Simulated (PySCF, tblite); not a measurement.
# MnH₂S₂ (sextet): geometry, vibrations, single-point energies, part 3 of 4

tblite 0.8.0 and PySCF 2.14.0. Atoms count from 0.

## Step 16: Single point (MnH₂S₂ (sextet)): B3LYP-D3(BJ)/ma-def2-SVP

Geometry: BP86-D3(BJ)/def2-SVP, that of another charge or spin state.

The job: settings as JSON, then the geometry in Å.

```
{"job": {"kind": "sp", "xc": "B3LYP", "basis": "ma-def2-SVP", "d3": "d3bj", "grid": 2}, "charge": 0, "multiplicity": 6}
Mn    -0.064665     0.544032    -0.038611
S      0.194038     0.819992     2.271715
H      0.195602    -0.511623     2.604051
S     -0.289186     0.221585    -2.347902
H     -0.258038    -1.150323    -2.324986
```

Output:

```text
coarse grid: 25032 points
cycle   1  E = -1937.9290575598  dE =  9.143e+00  |g| = 2.739e+00  |ddm| = 1.691e+01
cycle   2  E = -1908.1325767930  dE =  2.980e+01  |g| = 4.659e+00  |ddm| = 1.951e+01
cycle   3  E = -1939.0241039493  dE = -3.089e+01  |g| = 3.933e+00  |ddm| = 9.482e+00
cycle   4  E = -1939.4645181746  dE = -4.404e-01  |g| = 3.865e+00  |ddm| = 1.526e+00
cycle   5  E = -1939.2112964535  dE =  2.532e-01  |g| = 3.902e+00  |ddm| = 1.393e+00
cycle   6  E = -1939.0893373829  dE =  1.220e-01  |g| = 3.918e+00  |ddm| = 3.448e-01
cycle   7  E = -1938.8858324116  dE =  2.035e-01  |g| = 3.947e+00  |ddm| = 5.504e-01
cycle   8  E = -1938.7442615674  dE =  1.416e-01  |g| = 3.962e+00  |ddm| = 8.976e-01
cycle   9  E = -1938.7186429700  dE =  2.562e-02  |g| = 3.965e+00  |ddm| = 5.335e-01
cycle  10  E = -1863.6139180059  dE =  7.510e+01  |g| = 7.101e+00  |ddm| = 8.693e+01
cycle  11  E = -1944.7914046497  dE = -8.118e+01  |g| = 2.729e+00  |ddm| = 8.690e+01
cycle  12  E = -1948.2453015156  dE = -3.454e+00  |g| = 3.916e-01  |ddm| = 2.246e+00
cycle  13  E = -1948.2986155286  dE = -5.331e-02  |g| = 2.576e-01  |ddm| = 9.233e-01
cycle  14  E = -1948.3356218062  dE = -3.701e-02  |g| = 1.048e-01  |ddm| = 4.320e-01
cycle  15  E = -1948.3421479360  dE = -6.526e-03  |g| = 2.875e-02  |ddm| = 1.965e-01
cycle  16  E = -1948.3425742052  dE = -4.263e-04  |g| = 1.091e-02  |ddm| = 6.271e-02
cycle  17  E = -1948.3426454896  dE = -7.128e-05  |g| = 2.554e-03  |ddm| = 1.800e-02
cycle  18  E = -1948.3426487699  dE = -3.280e-06  |g| = 4.794e-04  |ddm| = 4.099e-03
final grid: 47496 points
cycle  19  E = -1948.3426395595  dE = -1.649e-07  |g| = 4.313e-04  |ddm| = 2.733e-03
cycle  20  E = -1948.3426394401  dE =  1.194e-07  |g| = 6.320e-04  |ddm| = 2.419e-03
cycle  21  E = -1948.3426397025  dE = -2.624e-07  |g| = 1.450e-04  |ddm| = 1.286e-03
cycle  22  E = -1948.3426397127  dE = -1.016e-08  |g| = 2.411e-05  |ddm| = 1.875e-04
cycle  23  E = -1948.3426397138  dE = -1.140e-09  |g| = 1.461e-05  |ddm| = 1.149e-04
converged SCF energy = -1948.3426397138
```

Run time: 44 s. Hardware: 1 thread of Intel Xeon Platinum 8375C at 2.90GHz, shared host.

## Step 17: Single point (MnH₂S₂+): B3LYP-D3(BJ)/ma-def2-SVP

Geometry: BP86-D3(BJ)/def2-SVP.

The job: settings as JSON, then the geometry in Å.

```
{"job": {"kind": "sp", "xc": "B3LYP", "basis": "ma-def2-SVP", "d3": "d3bj", "grid": 2}, "charge": 1, "multiplicity": 7}
Mn    -0.064665     0.544032    -0.038611
S      0.194038     0.819992     2.271715
H      0.195602    -0.511623     2.604051
S     -0.289186     0.221585    -2.347902
H     -0.258038    -1.150323    -2.324986
```

Output:

```text
coarse grid: 25032 points
cycle   1  E = -1937.2521645639  dE =  9.819e+00  |g| = 2.757e+00  |ddm| = 1.691e+01
cycle   2  E = -1910.5731930316  dE =  2.668e+01  |g| = 4.629e+00  |ddm| = 1.931e+01
cycle   3  E = -1938.7009606035  dE = -2.813e+01  |g| = 3.911e+00  |ddm| = 9.047e+00
cycle   4  E = -1939.3556477018  dE = -6.547e-01  |g| = 3.813e+00  |ddm| = 8.125e-01
cycle   5  E = -1938.7293473739  dE =  6.263e-01  |g| = 3.903e+00  |ddm| = 2.719e-01
cycle   6  E = -1938.7039901175  dE =  2.536e-02  |g| = 3.914e+00  |ddm| = 3.886e-01
cycle   7  E = -1938.6414233069  dE =  6.257e-02  |g| = 3.920e+00  |ddm| = 5.643e-02
cycle   8  E = -1938.3782817678  dE =  2.631e-01  |g| = 3.953e+00  |ddm| = 2.696e-01
cycle   9  E = -1938.5555971550  dE = -1.773e-01  |g| = 3.935e+00  |ddm| = 1.315e-01
cycle  10  E = -1913.6788403800  dE =  2.488e+01  |g| = 6.250e+00  |ddm| = 1.527e+01
cycle  11  E = -1939.5457098282  dE = -2.587e+01  |g| = 2.605e+00  |ddm| = 1.407e+01
...
cycle  44  E = -1947.9469448351  dE = -1.704e-01  |g| = 2.266e-01  |ddm| = 6.084e-01
cycle  45  E = -1947.9994976860  dE = -5.255e-02  |g| = 9.054e-02  |ddm| = 5.941e-01
cycle  46  E = -1948.0066093591  dE = -7.112e-03  |g| = 2.961e-02  |ddm| = 2.071e-01
cycle  47  E = -1948.0073542550  dE = -7.449e-04  |g| = 9.029e-03  |ddm| = 4.339e-02
cycle  48  E = -1948.0074051251  dE = -5.087e-05  |g| = 4.781e-03  |ddm| = 1.241e-02
cycle  49  E = -1948.0074112453  dE = -6.120e-06  |g| = 3.776e-03  |ddm| = 7.143e-03
cycle  50  E = -1948.0074207715  dE = -9.526e-06  |g| = 2.127e-03  |ddm| = 3.006e-03
cycle  51  E = -1948.0074242008  dE = -3.429e-06  |g| = 9.647e-04  |ddm| = 2.061e-03
cycle  52  E = -1948.0074251137  dE = -9.129e-07  |g| = 2.568e-05  |ddm| = 1.770e-03
cycle  53  E = -1948.0074251159  dE = -2.259e-09  |g| = 2.167e-05  |ddm| = 1.739e-04
converged SCF energy = -1948.0074251159
```

It took 48 s on 1 thread of Intel Xeon Platinum 8375C at 2.90GHz, shared host.

## Step 18: Single point (MnH2S2+): B3LYP-D3(BJ)/ma-def2-SVP in dichloromethane

Geometry: BP86-D3(BJ)/def2-SVP.

The job: settings as JSON, then the geometry in Å.

```
{"job": {"kind": "sp", "xc": "B3LYP", "basis": "ma-def2-SVP", "d3": "d3bj", "grid": 2, "solvent": "dichloromethane"}, "charge": 1, "multiplicity": 7}
Mn    -0.064665     0.544032    -0.038611
S      0.194038     0.819992     2.271715
H      0.195602    -0.511623     2.604051
S     -0.289186     0.221585    -2.347902
H     -0.258038    -1.150323    -2.324986
```

Output:

```text
final grid: 47496 points
cycle   1  E = -1948.0973008072  dE = -1.321e-03  |g| = 4.377e-02  |ddm| = 2.776e-01
cycle   2  E = -1948.0949758530  dE =  2.325e-03  |g| = 8.041e-02  |ddm| = 1.913e-01
cycle   3  E = -1948.0985464486  dE = -3.571e-03  |g| = 5.675e-03  |ddm| = 1.051e-01
cycle   4  E = -1948.0985652171  dE = -1.877e-05  |g| = 6.689e-04  |ddm| = 1.355e-02
cycle   5  E = -1948.0985652701  dE = -5.309e-08  |g| = 7.585e-04  |ddm| = 2.671e-03
cycle   6  E = -1948.0985653895  dE = -1.194e-07  |g| = 6.477e-04  |ddm| = 2.383e-03
cycle   7  E = -1948.0985657153  dE = -3.258e-07  |g| = 8.957e-05  |ddm| = 1.272e-03
cycle   8  E = -1948.0985657218  dE = -6.511e-09  |g| = 2.628e-05  |ddm| = 2.056e-04
converged SCF energy = -1948.0985657218
```

Run time: 2.5 s. Hardware: 1 thread of Intel Xeon Platinum 8375C at 2.90GHz, shared host.

## Step 19: Single point (MnH₂S₂+ (quintet)): BHandHLYP/def2-TZVP

Geometry: BP86-D3(BJ)/def2-SVP, that of another charge or spin state.

The job: settings as JSON, then the geometry in Å.

```
{"job": {"kind": "sp", "xc": "BHandHLYP", "basis": "def2-TZVP", "grid": 2}, "charge": 1, "multiplicity": 5}
Mn    -0.077693     0.466011    -0.068920
S     -0.315114     0.639356     2.169125
H      0.743724    -0.190160     2.419898
S      0.225567     0.105417    -2.277014
H     -0.559261    -1.014979    -2.277453
```

Output:

```text
final grid: 47496 points
cycle   1  E = -1948.3324746221  dE = -1.266e-07  |g| = 1.186e-04  |ddm| = 5.910e-04
cycle   2  E = -1948.3324746816  dE = -5.957e-08  |g| = 1.618e-04  |ddm| = 4.845e-04
cycle   3  E = -1948.3324747034  dE = -2.182e-08  |g| = 8.195e-05  |ddm| = 1.416e-04
cycle   4  E = -1948.3324747657  dE = -6.221e-08  |g| = 8.105e-05  |ddm| = 7.446e-04
cycle   5  E = -1948.3324747782  dE = -1.255e-08  |g| = 5.111e-05  |ddm| = 2.634e-04
cycle   6  E = -1948.3324747858  dE = -7.595e-09  |g| = 5.337e-05  |ddm| = 1.533e-04
converged SCF energy = -1948.3324747858
```

Wall time 2.5 min (1 thread of Intel Xeon Platinum 8375C at 2.90GHz, shared host); peak memory 0.73 GiB.

## Step 20: Single point (MnH₂S₂ (sextet)): BHandHLYP/def2-TZVP

Geometry: BP86-D3(BJ)/def2-SVP, that of another charge or spin state.

The job: settings as JSON, then the geometry in Å.

```
{"job": {"kind": "sp", "xc": "BHandHLYP", "basis": "def2-TZVP", "grid": 2}, "charge": 0, "multiplicity": 6}
Mn    -0.142269     1.226153     0.019991
S     -0.225717    -0.218840     1.640894
H      1.130380    -0.358652     1.803722
S      0.167498     0.114054    -1.818707
H     -0.893274    -0.750714    -1.715034
```

Output:

```text
final grid: 47496 points
cycle   1  E = -1948.6329410416  dE = -3.325e-08  |g| = 9.637e-05  |ddm| = 3.788e-04
cycle   2  E = -1948.6329410446  dE = -3.008e-09  |g| = 1.244e-04  |ddm| = 1.505e-04
cycle   3  E = -1948.6329410491  dE = -4.511e-09  |g| = 1.845e-05  |ddm| = 6.763e-05
converged SCF energy = -1948.6329410491
```

It took 2.4 min on 1 thread of Intel Xeon Platinum 8375C at 2.90GHz, shared host; peak memory 0.73 GiB.

## Step 21: Single point (MnH₂S₂+ (quintet)): BHandHLYP/def2-TZVP

Geometry: BP86-D3(BJ)/def2-SVP.

The job: settings as JSON, then the geometry in Å.

```
{"job": {"kind": "sp", "xc": "BHandHLYP", "basis": "def2-TZVP", "grid": 2}, "charge": 1, "multiplicity": 5}
Mn    -0.142269     1.226153     0.019991
S     -0.225717    -0.218840     1.640894
H      1.130380    -0.358652     1.803722
S      0.167498     0.114054    -1.818707
H     -0.893274    -0.750714    -1.715034
```

Output:

```text
final grid: 47496 points
cycle   1  E = -1948.3350641816  dE = -3.925e-08  |g| = 2.681e-04  |ddm| = 4.815e-04
cycle   2  E = -1948.3350641724  dE =  9.203e-09  |g| = 4.144e-04  |ddm| = 4.227e-04
cycle   3  E = -1948.3350642297  dE = -5.734e-08  |g| = 4.607e-05  |ddm| = 2.289e-04
cycle   4  E = -1948.3350642471  dE = -1.735e-08  |g| = 4.329e-05  |ddm| = 2.448e-04
cycle   5  E = -1948.3350642620  dE = -1.493e-08  |g| = 2.244e-05  |ddm| = 2.952e-04
cycle   6  E = -1948.3350642697  dE = -7.751e-09  |g| = 2.046e-05  |ddm| = 2.940e-04
converged SCF energy = -1948.3350642697
```

Wall time 2.2 min (1 thread of Intel Xeon Platinum 8375C at 2.90GHz, shared host); peak memory 0.73 GiB.

## Step 22: Single point (MnH2S2+ (quintet)): BHandHLYP/def2-TZVP in dichloromethane

Geometry: BP86-D3(BJ)/def2-SVP.

The job: settings as JSON, then the geometry in Å.

```
{"job": {"kind": "sp", "xc": "BHandHLYP", "basis": "def2-TZVP", "grid": 2, "solvent": "dichloromethane"}, "charge": 1, "multiplicity": 5}
Mn    -0.142269     1.226153     0.019991
S     -0.225717    -0.218840     1.640894
H      1.130380    -0.358652     1.803722
S      0.167498     0.114054    -1.818707
H     -0.893274    -0.750714    -1.715034
```

Output:

```text
final grid: 47496 points
cycle   1  E = -1948.4266789940  dE = -1.658e-03  |g| = 3.570e-02  |ddm| = 1.243e-01
cycle   2  E = -1948.4264067542  dE =  2.722e-04  |g| = 5.443e-02  |ddm| = 5.555e-02
cycle   3  E = -1948.4273269087  dE = -9.202e-04  |g| = 4.193e-03  |ddm| = 2.769e-02
cycle   4  E = -1948.4273422221  dE = -1.531e-05  |g| = 1.454e-03  |ddm| = 5.696e-03
cycle   5  E = -1948.4273475821  dE = -5.360e-06  |g| = 6.897e-04  |ddm| = 4.342e-03
cycle   6  E = -1948.4273502865  dE = -2.704e-06  |g| = 5.940e-04  |ddm| = 2.777e-03
cycle   7  E = -1948.4273525793  dE = -2.293e-06  |g| = 4.480e-04  |ddm| = 2.674e-03
cycle   8  E = -1948.4273556865  dE = -3.107e-06  |g| = 4.790e-04  |ddm| = 4.520e-03
cycle   9  E = -1948.4273588940  dE = -3.207e-06  |g| = 2.507e-04  |ddm| = 6.978e-03
cycle  10  E = -1948.4273599149  dE = -1.021e-06  |g| = 1.839e-04  |ddm| = 3.952e-03
cycle  11  E = -1948.4273602222  dE = -3.073e-07  |g| = 1.339e-04  |ddm| = 1.598e-03
cycle  12  E = -1948.4273605479  dE = -3.257e-07  |g| = 7.007e-05  |ddm| = 2.624e-03
cycle  13  E = -1948.4273606101  dE = -6.214e-08  |g| = 2.910e-05  |ddm| = 1.085e-03
cycle  14  E = -1948.4273606181  dE = -8.042e-09  |g| = 9.100e-06  |ddm| = 5.014e-04
converged SCF energy = -1948.4273606181
```

It took 6.3 s on 1 thread of Intel Xeon Platinum 8375C at 2.90GHz, shared host; peak memory 0.55 GiB.

## Step 23: Single point (MnH₂S₂+): BHandHLYP/def2-TZVP

Geometry: BP86-D3(BJ)/def2-SVP, that of another charge or spin state.

The job: settings as JSON, then the geometry in Å.

```
{"job": {"kind": "sp", "xc": "BHandHLYP", "basis": "def2-TZVP", "grid": 2}, "charge": 1, "multiplicity": 7}
Mn    -0.077693     0.466011    -0.068920
S     -0.315114     0.639356     2.169125
H      0.743724    -0.190160     2.419898
S      0.225567     0.105417    -2.277014
H     -0.559261    -1.014979    -2.277453
```

Output:

```text
coarse grid: 25032 points
cycle   1  E = -1937.9960954631  dE =  9.112e+00  |g| = 3.811e+00  |ddm| = 1.005e+01
cycle   2  E = -1895.5650699522  dE =  4.243e+01  |g| = 1.190e+01  |ddm| = 1.320e+01
cycle   3  E = -1923.5864365708  dE = -2.802e+01  |g| = 8.757e+00  |ddm| = 5.576e+00
cycle   4  E = -1929.0120123142  dE = -5.426e+00  |g| = 7.710e+00  |ddm| = 1.431e+00
cycle   5  E = -1935.6358852528  dE = -6.624e+00  |g| = 6.122e+00  |ddm| = 1.967e+00
cycle   6  E = -1937.3855354853  dE = -1.750e+00  |g| = 5.613e+00  |ddm| = 5.158e-01
cycle   7  E = -1939.5630505351  dE = -2.178e+00  |g| = 5.057e+00  |ddm| = 6.761e-01
cycle   8  E = -1939.5675443031  dE = -4.494e-03  |g| = 5.049e+00  |ddm| = 4.035e-02
cycle   9  E = -1939.5995465433  dE = -3.200e-02  |g| = 5.036e+00  |ddm| = 1.149e-02
cycle  10  E = -1917.8584470976  dE =  2.174e+01  |g| = 7.641e+00  |ddm| = 1.387e+01
cycle  11  E = -1947.9925487318  dE = -3.013e+01  |g| = 7.224e-01  |ddm| = 1.369e+01
cycle  12  E = -1948.1128190572  dE = -1.203e-01  |g| = 5.894e-01  |ddm| = 7.540e-01
cycle  13  E = -1948.2623719626  dE = -1.496e-01  |g| = 2.730e-01  |ddm| = 4.800e-01
cycle  14  E = -1948.3029837133  dE = -4.061e-02  |g| = 1.337e-01  |ddm| = 3.957e-01
cycle  15  E = -1948.3151651905  dE = -1.218e-02  |g| = 3.893e-02  |ddm| = 1.548e-01
cycle  16  E = -1948.3169191169  dE = -1.754e-03  |g| = 1.656e-02  |ddm| = 5.720e-02
cycle  17  E = -1948.3182915119  dE = -1.372e-03  |g| = 1.338e-02  |ddm| = 5.314e-02
cycle  18  E = -1948.3192789980  dE = -9.875e-04  |g| = 1.114e-02  |ddm| = 4.259e-02
cycle  19  E = -1948.3210431002  dE = -1.764e-03  |g| = 9.773e-03  |ddm| = 8.359e-02
cycle  20  E = -1948.3231328778  dE = -2.090e-03  |g| = 8.232e-03  |ddm| = 1.205e-01
cycle  21  E = -1948.3238003081  dE = -6.674e-04  |g| = 6.431e-03  |ddm| = 4.844e-02
cycle  22  E = -1948.3250276736  dE = -1.227e-03  |g| = 9.990e-03  |ddm| = 1.669e-01
cycle  23  E = -1948.3249702934  dE =  5.738e-05  |g| = 3.000e-03  |ddm| = 4.488e-02
cycle  24  E = -1948.3251782137  dE = -2.079e-04  |g| = 7.439e-03  |ddm| = 7.606e-02
cycle  25  E = -1948.3252343070  dE = -5.609e-05  |g| = 3.892e-03  |ddm| = 1.132e-02
cycle  26  E = -1948.3252540052  dE = -1.970e-05  |g| = 2.467e-03  |ddm| = 1.091e-02
cycle  27  E = -1948.3252607808  dE = -6.776e-06  |g| = 1.239e-03  |ddm| = 4.967e-03
final grid: 47496 points
cycle  28  E = -1948.3252577254  dE =  1.889e-07  |g| = 1.520e-03  |ddm| = 2.710e-03
cycle  29  E = -1948.3252516514  dE =  6.074e-06  |g| = 3.578e-03  |ddm| = 5.551e-03
cycle  30  E = -1948.3252596854  dE = -8.034e-06  |g| = 3.382e-04  |ddm| = 3.438e-03
cycle  31  E = -1948.3252598086  dE = -1.232e-07  |g| = 3.470e-04  |ddm| = 5.856e-04
cycle  32  E = -1948.3252599175  dE = -1.088e-07  |g| = 2.964e-04  |ddm| = 4.999e-04
cycle  33  E = -1948.3252600084  dE = -9.096e-08  |g| = 2.791e-04  |ddm| = 5.049e-04
cycle  34  E = -1948.3252602881  dE = -2.797e-07  |g| = 2.017e-04  |ddm| = 1.903e-03
cycle  35  E = -1948.3252604878  dE = -1.997e-07  |g| = 9.622e-05  |ddm| = 2.292e-03
cycle  36  E = -1948.3252605371  dE = -4.934e-08  |g| = 3.677e-05  |ddm| = 1.415e-03
cycle  37  E = -1948.3252605411  dE = -3.954e-09  |g| = 2.987e-05  |ddm| = 1.924e-04
converged SCF energy = -1948.3252605411
```

Wall time 77 s (1 thread of Intel Xeon Platinum 8375C at 2.90GHz, shared host); peak memory 0.55 GiB.

## Step 24: Single point (MnH2S2 (sextet)): BHandHLYP/def2-TZVP

Geometry: BP86-D3(BJ)/def2-SVP, that of another charge or spin state.

The job: settings as JSON, then the geometry in Å.

```
{"job": {"kind": "sp", "xc": "BHandHLYP", "basis": "def2-TZVP", "grid": 2}, "charge": 0, "multiplicity": 6}
Mn    -0.064665     0.544032    -0.038611
S      0.194038     0.819992     2.271715
H      0.195602    -0.511623     2.604051
S     -0.289186     0.221585    -2.347902
H     -0.258038    -1.150323    -2.324986
```

Output:

```text
coarse grid: 25032 points
cycle   1  E = -1938.5216947439  dE =  8.530e+00  |g| = 3.773e+00  |ddm| = 1.048e+01
cycle   2  E = -1887.1337457371  dE =  5.139e+01  |g| = 1.249e+01  |ddm| = 1.342e+01
cycle   3  E = -1919.8710433124  dE = -3.274e+01  |g| = 9.220e+00  |ddm| = 5.145e+00
cycle   4  E = -1925.7215297082  dE = -5.850e+00  |g| = 8.139e+00  |ddm| = 1.479e+00
cycle   5  E = -1933.3858535204  dE = -7.664e+00  |g| = 6.794e+00  |ddm| = 2.718e+00
cycle   6  E = -1933.8365570888  dE = -4.507e-01  |g| = 6.597e+00  |ddm| = 2.731e-01
cycle   7  E = -1935.2159121880  dE = -1.379e+00  |g| = 6.342e+00  |ddm| = 7.520e-01
cycle   8  E = -1936.6421541847  dE = -1.426e+00  |g| = 5.934e+00  |ddm| = 5.007e-01
cycle   9  E = -1938.3647298510  dE = -1.723e+00  |g| = 5.507e+00  |ddm| = 8.341e-01
cycle  10  E = -1880.0790342828  dE =  5.829e+01  |g| = 6.076e+00  |ddm| = 1.650e+01
cycle  11  E = -1930.2713828649  dE = -5.019e+01  |g| = 7.546e+00  |ddm| = 1.665e+01
cycle  12  E = -1934.7819252366  dE = -4.511e+00  |g| = 6.575e+00  |ddm| = 1.449e+00
cycle  13  E = -1935.3171438030  dE = -5.352e-01  |g| = 6.432e+00  |ddm| = 1.750e-01
cycle  14  E = -1935.4979427626  dE = -1.808e-01  |g| = 6.400e+00  |ddm| = 1.759e-01
cycle  15  E = -1932.5945256774  dE =  2.903e+00  |g| = 6.920e+00  |ddm| = 1.628e+00
cycle  16  E = -1932.2725271256  dE =  3.220e-01  |g| = 6.864e+00  |ddm| = 8.132e-01
cycle  17  E = -1933.3276281100  dE = -1.055e+00  |g| = 6.655e+00  |ddm| = 4.382e-01
cycle  18  E = -1922.8976638278  dE =  1.043e+01  |g| = 8.508e+00  |ddm| = 3.139e+00
cycle  19  E = -1887.9943876768  dE =  3.490e+01  |g| = 9.235e+00  |ddm| = 1.821e+01
cycle  20  E = -1944.9544115322  dE = -5.696e+01  |g| = 2.764e+00  |ddm| = 1.759e+01
cycle  21  E = -1938.8299873950  dE =  6.124e+00  |g| = 3.761e+00  |ddm| = 7.187e+00
cycle  22  E = -1946.0134846394  dE = -7.183e+00  |g| = 2.722e+00  |ddm| = 7.148e+00
cycle  23  E = -1944.4003599806  dE =  1.613e+00  |g| = 3.523e+00  |ddm| = 4.220e-01
cycle  24  E = -1947.9079968369  dE = -3.508e+00  |g| = 9.251e-01  |ddm| = 1.150e+00
cycle  25  E = -1948.3325419210  dE = -4.245e-01  |g| = 5.740e-01  |ddm| = 1.051e+00
cycle  26  E = -1948.5219475851  dE = -1.894e-01  |g| = 5.370e-01  |ddm| = 6.283e-01
cycle  27  E = -1948.5738228827  dE = -5.188e-02  |g| = 4.496e-01  |ddm| = 1.529e-01
cycle  28  E = -1948.6575004476  dE = -8.368e-02  |g| = 1.724e-01  |ddm| = 2.874e-01
cycle  29  E = -1948.6714158271  dE = -1.392e-02  |g| = 5.822e-02  |ddm| = 2.320e-01
cycle  30  E = -1948.6734936141  dE = -2.078e-03  |g| = 1.311e-02  |ddm| = 5.515e-02
final grid: 47496 points
cycle  31  E = -1948.6736066774  dE = -1.215e-04  |g| = 1.496e-02  |ddm| = 2.204e-02
cycle  32  E = -1948.6735991399  dE =  7.538e-06  |g| = 1.814e-02  |ddm| = 1.866e-02
cycle  33  E = -1948.6736885081  dE = -8.937e-05  |g| = 1.052e-03  |ddm| = 9.447e-03
cycle  34  E = -1948.6736907846  dE = -2.277e-06  |g| = 6.452e-04  |ddm| = 2.318e-03
cycle  35  E = -1948.6736913433  dE = -5.587e-07  |g| = 1.166e-04  |ddm| = 1.415e-03
cycle  36  E = -1948.6736913696  dE = -2.632e-08  |g| = 4.604e-05  |ddm| = 2.850e-04
cycle  37  E = -1948.6736913751  dE = -5.462e-09  |g| = 1.421e-05  |ddm| = 1.423e-04
converged SCF energy = -1948.6736913751
```

Run time: 67 s. Hardware: 1 thread of Intel Xeon Platinum 8375C at 2.90GHz, shared host; peak memory 0.55 GiB.

(Continued in part 4 of 4.)
